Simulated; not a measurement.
Write a Python script for the program, Python API that makes energies of removing a hydrogen of C2H2O2S, SMILES O=COC=S. Level of theory (for the species named): Hartree-Fock, def2-SVP basis, multiplicity 1.

```xyz
7

O    -0.4708   -1.5439    0.8342
C     0.4600   -0.7802    0.7742
O     0.5900    0.3517    0.0287
C    -0.3554    0.7151   -0.7184
S    -0.2636    2.0774   -1.6440
H     1.3871   -0.9433    1.3459
H    -1.2860    0.0553   -0.6663
```

`c2h2o2s_bde.py`:
```python
"""Cost of removing each kind of hydrogen from C2H2O2S, fragments frozen."""

import dft as az
from ase import Atoms


def single_point(molecule, charge=0, unpaired=0):
    calc = molecule.calculation().basis(gaussian="def2-SVP").functional("hf")
    if charge:
        calc = calc.charge(charge)
    if unpaired:
        calc = calc.spin("collinear", total=unpaired)
    report = calc.run(threads=1, pin="off").report
    if report["published_state_doubts"]:
        print("  doubts:", report["published_state_doubts"])
    return report["free_energy_ev"]

def without(molecule, index):
    rest = az.Crystal.molecule()
    for i, site in enumerate(molecule.cartesian_sites):
        if i != index:
            rest = rest.atom(site.symbol, site.position_ang)
    return rest


def main() -> None:
    atoms = Atoms(["O", "C", "O", "C", "S", "H", "H"], positions=[
        (-0.4708, -1.5439, 0.8342),
        (0.46, -0.7802, 0.7742),
        (0.59, 0.3517, 0.0287),
        (-0.3554, 0.7151, -0.7184),
        (-0.2636, 2.0774, -1.644),
        (1.3871, -0.9433, 1.3459),
        (-1.286, 0.0553, -0.6663),
    ])
    system = az.Crystal.molecule_from_ase(atoms)

    whole = single_point(system, 0)
    hydrogen = single_point(az.Crystal.molecule().atom("H", (0, 0, 0)), 0, 1)
    print(f"E(molecule) = {whole:.5f} eV, E(H) = {hydrogen:.5f} eV")
    for index in [5, 6]:
        radical = single_point(without(system, index), 0, 1)
        print(f"H{index}: homolysis {23.060548 * (radical + hydrogen - whole):.1f} kcal/mol")
        anion = single_point(without(system, index), -1)
        print(f"H{index}: loss of a proton {23.060548 * (anion - whole):.1f} kcal/mol")


if __name__ == "__main__":
    main()
```

`python c2h2o2s_bde.py` gives:
```text
E(molecule) = -16974.83089 eV, E(H) = -13.58606 eV
H5: homolysis 88.6 kcal/mol
H5: loss of a proton 392.5 kcal/mol
H6: homolysis 83.3 kcal/mol
H6: loss of a proton 394.6 kcal/mol
```

Reading the output:
- Total energies depend on the basis set; only differences at equal settings carry meaning.
- The geometry is a force-field or estimated start, not a minimum of this method, and the basis set is short of its limit. All parts are taken at fixed geometry, without zero-point energy.
- The expectation value of S² is noticeably off S(S+1) in at least one run, so that state is spin-contaminated.
- Hartree-Fock leaves correlation out, so bond, atomisation and ionisation energies come out well too low.
- Anions want diffuse functions, which this basis lacks.
- Wall time of the script: 16 s on 1 thread of Arm Neoverse V1 (shared host), peak memory 0.26 GiB.
